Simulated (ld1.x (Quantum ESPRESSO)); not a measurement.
# Ba: generating and testing a TM potential, part 2 of 2

Aim: build the potential from the settings below, then test how well it stands in for the atom: other configurations, scattering, ghost states and the plane-wave cutoff that it needs.

ld1.x (Quantum ESPRESSO) 7.5; PBEsol, scalar-relativistic. Earlier steps stand in the parts before.

**3. Configuration tests**

Contents of Ba.test.in:

```
 &input
   title='Ba', zed=56., rel=1, dft='PBESOL', iswitch=2,
   config='[Xe] 5d0 6s2 6p0'
 /
 &test
   file_pseudo='Ba.UPF', nconf=8,
   configts(1)='5d0 6s2 6p0',
   configts(2)='5d0 6s1 6p0',
   configts(3)='5d0 6s1.5 6p0',
   configts(4)='5d0 6s1 6p1',
   configts(5)='5d0.5 6s1.5 6p0',
   configts(6)='5d1 6s0 6p0',
   configts(7)='5d1 6s1 6p0',
   configts(8)='5d0 6s0 6p2'
 /
```

Launch:

```console
ld1.x < Ba.test.in > Ba.test.out
```

Ba.test.out, the pseudopotential blocks, each with the warnings that came before it:

```text
     Warning: convergence not achieved
     ---------------------- Testing the pseudopotential ----------------------

     Ba
     scalar relativistic calculation

     atomic number is 56.00   valence charge is  2.00
     dft =PBESOL   lsd =0 sic =0 latt =0  beta=0.20 tr2=1.0E-14
     mesh =1251 r(mesh) =  99.44933 xmin = -7.00 dx = 0.01250

     n l     nl             e AE (Ry)        e PS (Ry)    De AE-PS (Ry)
     3 2     5D   1( 0.00)       -0.14907       -0.14907        0.00000
     1 0     6S   1( 2.00)       -0.23862       -0.23862        0.00000
     2 1     6P   1( 0.00)       -0.09036       -0.09036        0.00000

     eps = 7.2E-11  iter =201

     Etot =  -16264.727133 Ry,   -8132.363567 Ha, -221292.886106 eV
     Etotps =    -1.101628 Ry,      -0.550814 Ha,     -14.988411 eV

     Ekin =       0.249949 Ry,       0.124974 Ha,       3.400725 eV
     Encl =      -1.457584 Ry,      -0.728792 Ha,     -19.831445 eV
     Ehrt =       0.754628 Ry,       0.377314 Ha,      10.267242 eV
     Ecxc =      -0.438838 Ry,      -0.219419 Ha,      -5.970689 eV
     Epseu=      -0.209783 Ry,      -0.104892 Ha,      -2.854243 eV

     ---------------------- End of pseudopotential test ----------------------

     Warning: convergence not achieved
     ---------------------- Testing the pseudopotential ----------------------

     Ba
     scalar relativistic calculation

     atomic number is 56.00   valence charge is  2.00
     dft =PBESOL   lsd =0 sic =0 latt =0  beta=0.20 tr2=1.0E-14
     mesh =1251 r(mesh) =  99.44933 xmin = -7.00 dx = 0.01250

     n l     nl             e AE (Ry)        e PS (Ry)    De AE-PS (Ry)
     3 2     5D   1( 0.00)       -0.52036       -0.50531       -0.01505  !
     1 0     6S   1( 1.00)       -0.55767       -0.55746       -0.00021
     2 1     6P   1( 0.00)       -0.36494       -0.36884        0.00391

     eps = 2.3E-09  iter =201

     Etot =  -16264.331620 Ry,   -8132.165810 Ha, -221287.504874 eV
     Etotps =    -0.705755 Ry,      -0.352878 Ha,      -9.602289 eV
     dEtot_ae =       0.395513 Ry
     dEtot_ps =       0.395873 Ry,   Delta E=      -0.000359 Ry

     Ekin =       0.160649 Ry,       0.080324 Ha,       2.185740 eV
     Encl =      -0.737892 Ry,      -0.368946 Ha,     -10.039536 eV
     Ehrt =       0.205739 Ry,       0.102870 Ha,       2.799225 eV
     Ecxc =      -0.195704 Ry,      -0.097852 Ha,      -2.662683 eV
     Epseu=      -0.138548 Ry,      -0.069274 Ha,      -1.885035 eV

     ---------------------- End of pseudopotential test ----------------------

     Warning: convergence not achieved
     ---------------------- Testing the pseudopotential ----------------------

     Ba
     scalar relativistic calculation

     atomic number is 56.00   valence charge is  2.00
     dft =PBESOL   lsd =0 sic =0 latt =0  beta=0.20 tr2=1.0E-14
     mesh =1251 r(mesh) =  99.44933 xmin = -7.00 dx = 0.01250

     n l     nl             e AE (Ry)        e PS (Ry)    De AE-PS (Ry)
     3 2     5D   1( 0.00)       -0.32696       -0.32283       -0.00413
     1 0     6S   1( 1.50)       -0.39427       -0.39475        0.00048
     2 1     6P   1( 0.00)       -0.22347       -0.22481        0.00134

     eps = 1.0E-09  iter =201

     Etot =  -16264.569351 Ry,   -8132.284676 Ha, -221290.739369 eV
     Etotps =    -0.943695 Ry,      -0.471848 Ha,     -12.839628 eV
     dEtot_ae =       0.157782 Ry
     dEtot_ps =       0.157933 Ry,   Delta E=      -0.000150 Ry

     Ekin =       0.214569 Ry,       0.107285 Ha,       2.919364 eV
     Encl =      -1.104005 Ry,      -0.552002 Ha,     -15.020752 eV
     Ehrt =       0.445352 Ry,       0.222676 Ha,       6.059327 eV
     Ecxc =      -0.317603 Ry,      -0.158802 Ha,      -4.321209 eV
     Epseu=      -0.182009 Ry,      -0.091004 Ha,      -2.476358 eV

     ---------------------- End of pseudopotential test ----------------------

     Warning: convergence not achieved
     ---------------------- Testing the pseudopotential ----------------------

     Ba
     scalar relativistic calculation

     atomic number is 56.00   valence charge is  2.00
     dft =PBESOL   lsd =0 sic =0 latt =0  beta=0.20 tr2=1.0E-14
     mesh =1251 r(mesh) =  99.44933 xmin = -7.00 dx = 0.01250

     n l     nl             e AE (Ry)        e PS (Ry)    De AE-PS (Ry)
     3 2     5D   1( 0.00)       -0.20863       -0.20530       -0.00333
     1 0     6S   1( 1.00)       -0.28066       -0.27787       -0.00279
     2 1     6P   1( 1.00)       -0.12754       -0.12744       -0.00010

     eps = 3.6E-10  iter =201

     Etot =  -16264.576476 Ry,   -8132.288238 Ha, -221290.836304 eV
     Etotps =    -0.952087 Ry,      -0.476043 Ha,     -12.953803 eV
     dEtot_ae =       0.150658 Ry
     dEtot_ps =       0.149541 Ry,   Delta E=       0.001117 Ry

     Ekin =       0.295676 Ry,       0.147838 Ha,       4.022874 eV
     Encl =      -1.413182 Ry,      -0.706591 Ha,     -19.227320 eV
     Ehrt =       0.661437 Ry,       0.330718 Ha,       8.999306 eV
     Ecxc =      -0.384040 Ry,      -0.192020 Ha,      -5.225128 eV
     Epseu=      -0.111978 Ry,      -0.055989 Ha,      -1.523534 eV

     ---------------------- End of pseudopotential test ----------------------

     Warning: convergence not achieved
     ---------------------- Testing the pseudopotential ----------------------

     Ba
     scalar relativistic calculation

     atomic number is 56.00   valence charge is  2.00
     dft =PBESOL   lsd =0 sic =0 latt =0  beta=0.20 tr2=1.0E-14
     mesh =1251 r(mesh) =  99.44933 xmin = -7.00 dx = 0.01250

     n l     nl             e AE (Ry)        e PS (Ry)    De AE-PS (Ry)
     3 2     5D   1( 0.50)       -0.12201       -0.13765        0.01564  !
     1 0     6S   1( 1.50)       -0.22111       -0.22088       -0.00023
     2 1     6P   1( 0.00)       -0.08073       -0.08006       -0.00067

     eps = 6.6E-11  iter =201

     Etot =  -16264.679953 Ry,   -8132.339976 Ha, -221292.244184 eV
     Etotps =    -1.060186 Ry,      -0.530093 Ha,     -14.424562 eV
     dEtot_ae =       0.047180 Ry
     dEtot_ps =       0.041442 Ry,   Delta E=       0.005738 Ry

     Ekin =       0.726111 Ry,       0.363056 Ha,       9.879247 eV
     Encl =      -1.485956 Ry,      -0.742978 Ha,     -20.217455 eV
     Ehrt =       0.793793 Ry,       0.396897 Ha,      10.800104 eV
     Ecxc =      -0.449986 Ry,      -0.224993 Ha,      -6.122372 eV
     Epseu=      -0.644148 Ry,      -0.322074 Ha,      -8.764086 eV

     ---------------------- End of pseudopotential test ----------------------

     ---------------------- Testing the pseudopotential ----------------------

     Ba
     scalar relativistic calculation

     atomic number is 56.00   valence charge is  2.00
     dft =PBESOL   lsd =0 sic =0 latt =0  beta=0.20 tr2=1.0E-14
     mesh =1251 r(mesh) =  99.44933 xmin = -7.00 dx = 0.01250

     n l     nl             e AE (Ry)        e PS (Ry)    De AE-PS (Ry)
     3 2     5D   1( 1.00)       -0.43118       -0.45795        0.02677  !
     1 0     6S   1( 0.00)       -0.48959       -0.47873       -0.01086  !
     2 1     6P   1( 0.00)       -0.31044       -0.30295       -0.00749  !

     eps = 4.1E-16  iter = 10

     Etot =  -16264.283729 Ry,   -8132.141864 Ha, -221286.853277 eV
     Etotps =    -0.675301 Ry,      -0.337651 Ha,      -9.187943 eV
     dEtot_ae =       0.443405 Ry
     dEtot_ps =       0.426327 Ry,   Delta E=       0.017078 Ry

     Ekin =       1.310627 Ry,       0.655313 Ha,      17.831988 eV
     Encl =      -0.823413 Ry,      -0.411706 Ha,     -11.203101 eV
     Ehrt =       0.294619 Ry,       0.147310 Ha,       4.008498 eV
     Ecxc =      -0.265619 Ry,      -0.132809 Ha,      -3.613925 eV
     Epseu=      -1.191516 Ry,      -0.595758 Ha,     -16.211404 eV

     ---------------------- End of pseudopotential test ----------------------

     Warning: convergence not achieved
     ---------------------- Testing the pseudopotential ----------------------

     Ba
     scalar relativistic calculation

     atomic number is 56.00   valence charge is  2.00
     dft =PBESOL   lsd =0 sic =0 latt =0  beta=0.20 tr2=1.0E-14
     mesh =1251 r(mesh) =  99.44933 xmin = -7.00 dx = 0.01250

     n l     nl             e AE (Ry)        e PS (Ry)    De AE-PS (Ry)
     3 2     5D   1( 1.00)       -0.09983       -0.11438        0.01455  !
     1 0     6S   1( 1.00)       -0.20616       -0.20246       -0.00370
     2 1     6P   1( 0.00)       -0.07300       -0.06944       -0.00356

     eps = 3.2E-10  iter =201

     Etot =  -16264.628568 Ry,   -8132.314284 Ha, -221291.545056 eV
     Etotps =    -1.017392 Ry,      -0.508696 Ha,     -13.842322 eV
     dEtot_ae =       0.098565 Ry
     dEtot_ps =       0.084236 Ry,   Delta E=       0.014329 Ry

     Ekin =       1.171960 Ry,       0.585980 Ha,      15.945332 eV
     Encl =      -1.513557 Ry,      -0.756778 Ha,     -20.592988 eV
     Ehrt =       0.840796 Ry,       0.420398 Ha,      11.439608 eV
     Ecxc =      -0.470118 Ry,      -0.235059 Ha,      -6.396279 eV
     Epseu=      -1.046473 Ry,      -0.523237 Ha,     -14.237995 eV

     ---------------------- End of pseudopotential test ----------------------

     ---------------------- Testing the pseudopotential ----------------------

     Ba
     scalar relativistic calculation

     atomic number is 56.00   valence charge is  2.00
     dft =PBESOL   lsd =0 sic =0 latt =0  beta=0.20 tr2=1.0E-14
     mesh =1251 r(mesh) =  99.44933 xmin = -7.00 dx = 0.01250

     n l     nl             e AE (Ry)        e PS (Ry)    De AE-PS (Ry)
     3 2     5D   1( 0.00)       -0.26248       -0.23951       -0.02297  !
     1 0     6S   1( 0.00)       -0.31543       -0.30433       -0.01110  !
     2 1     6P   1( 2.00)       -0.15675       -0.15438       -0.00237

     eps = 4.0E-15  iter = 27

     Etot =  -16264.420675 Ry,   -8132.210338 Ha, -221288.716527 eV
     Etotps =    -0.801136 Ry,      -0.400568 Ha,     -10.900014 eV
     dEtot_ae =       0.306458 Ry
     dEtot_ps =       0.300492 Ry,   Delta E=       0.005967 Ry

     Ekin =       0.356352 Ry,       0.178176 Ha,       4.848417 eV
     Encl =      -1.402733 Ry,      -0.701367 Ha,     -19.085157 eV
     Ehrt =       0.597586 Ry,       0.298793 Ha,       8.130568 eV
     Ecxc =      -0.352341 Ry,      -0.176170 Ha,      -4.793841 eV

     ---------------------- End of pseudopotential test ----------------------
```

The tests as a table, with energies relative to 5d0 6s2 6p0. A star marks tests that logged a warning.

```csv
valence configuration,charge,ΔE all-electron (eV),error AE − PS (meV)
5d0 6s1 6p0 *,+1,5.381,-4.9
5d0 6s1.5 6p0 *,+0.5,2.147,-2.0
5d0 6s1 6p1 *,0,2.050,+15
5d0.5 6s1.5 6p0 *,0,0.642,+78
5d1 6s0 6p0,+1,6.033,+232
5d1 6s1 6p0 *,0,1.341,+195
5d0 6s0 6p2,0,4.170,+81
```

**4. Scattering by logarithmic derivatives**

Taken from the files of the generation run. The phase is arctan(r·u′/u) with u = r·R, unwrapped, with energies in Ry. A pole is an energy at which the radial function vanishes at the test radius. The pseudo phase is shifted by a multiple of π to meet the all-electron one at the reference energy. Levels narrower than the energy grid can be missing from the poles. The last column is the largest difference on the grid between −1 and +1 Ry.

| channel | radius (bohr) | reference (Ry) | poles AE | poles PS | window around the reference with phases within 0.05 rad (Ry) | largest difference near zero (rad) |
| --- | --- | --- | --- | --- | --- | --- |
| s | 4.51 | -0.24 | 0.47, 3.56 | -1.70, 0.51, 3.25 | -1.7 to 1.3 | 0.019 |
| p | 4.51 | -0.09 | -1.36, 1.05, 4.32 | 0.53, 1.96, 4.91 | -1.2 to 0.1 | 1.927 |
| d | 4.51 | -0.15 | 0.06, 2.19 | 0.07, 3.07 | below 0.4 | 0.658 |

Phases (rad) along the scan:

| E (Ry) | p AE | p PS | d AE | d PS |
| --- | --- | --- | --- | --- |
| -2.00 | 1.395 | -1.741 | 1.409 | 1.410 |
| -1.52 | 1.330 | -1.770 | 1.382 | 1.384 |
| -1.04 | -1.797 | -1.820 | 1.335 | 1.339 |
| -0.56 | -1.918 | -1.932 | 1.203 | 1.211 |
| -0.08 | -2.478 | -2.478 | -1.286 | -1.282 |
| 0.40 | -4.379 | -4.538 | -1.817 | -1.763 |
| 0.88 | -4.667 | -6.593 | -2.737 | -2.079 |
| 1.36 | -4.778 | -7.721 | -4.439 | -3.750 |
| 1.84 | -4.899 | -7.836 | -4.645 | -4.468 |
| 2.32 | -5.341 | -7.907 | -4.732 | -4.615 |
| 2.80 | -7.434 | -7.999 | -4.809 | -4.684 |
| 3.28 | -7.718 | -8.378 | -4.951 | -4.733 |
| 3.76 | -7.801 | -10.690 | -6.160 | -4.783 |
| 4.24 | -7.848 | -10.908 | -7.614 | -4.867 |
| 4.72 | -7.886 | -10.977 | -7.759 | -5.260 |

**5. Plane-wave convergence, by spherical Bessel functions**

A separate test, outside the generator: the pseudo-atom's Hamiltonian at the reference potential is diagonalised in spherical Bessel functions j_l(qr) that vanish at 20 bohr, with q² up to the cutoff.

All-electron valence levels (Ry): 6s -0.2386, 5d -0.1491, 6p -0.0904. The lowest levels of each channel (Ry) by cutoff; the last column sums, over occupied levels, occupation times the distance from the level at 400 Ry. A positive value at high cutoff is not a bound level.

| cutoff (Ry) | s #1 | s #2 | d #1 | p #1 | f #1 | Σ f·Δε (mRy) |
| --- | --- | --- | --- | --- | --- | --- |
| 6 | -1.7000 | -0.2383 | -0.1250 | -0.0893 | 0.0855 | 0.6 |
| 8 | -1.7029 | -0.2386 | -0.1464 | -0.0902 | 0.0855 | 0.1 |
| 10 | -1.7030 | -0.2386 | -0.1488 | -0.0902 | 0.0855 | 0.1 |
| 400 | -1.7055 | -0.2386 | -0.1491 | -0.0903 | 0.0855 | 0.0 |

The sum stays within 10 mRy from 6 Ry or less and within 1 mRy from 6 Ry or less. The sum leaves out empty levels, which can need more. Ghost test: ghost state, bound below the all-electron valence or empty levels of the same l: s at -23.2 eV.

**6. Results**

What follows sums up all 2 parts.

| quantity | value |
| --- | --- |
| cutoffs for 10 and 1 mRy, occupied levels | 6 Ry or less and 6 Ry or less |
| bound ghosts | s at -23.20 eV |
| largest test error (AE − PS) | +232 meV, for 5d1 6s0 6p0 |
| largest phase difference near zero energy, channels read | 1.927 rad |

**Reading.** It has a bound ghost (s), a state that the atom doesn't have, and that rules the file out. The worst unpolarised test, 5d1 6s0 6p0, is off by 232 meV on 6.0 eV; by total energies transferability rates as poor. The potential is soft on the atom at that tolerance: the looser tolerance needs 6 Ry or less. That counts occupied waves only; other projectors can need more. Near zero energy the largest phase difference among the channels read is 1.93 rad, in the p channel. The pseudo curves have a pole with no partner nearby in the atom's: s at -1.70 Ry.

The run behind this needed 3.7 s (wall time) on one thread of Arm Neoverse V1. The machine was shared, so the time is rough.
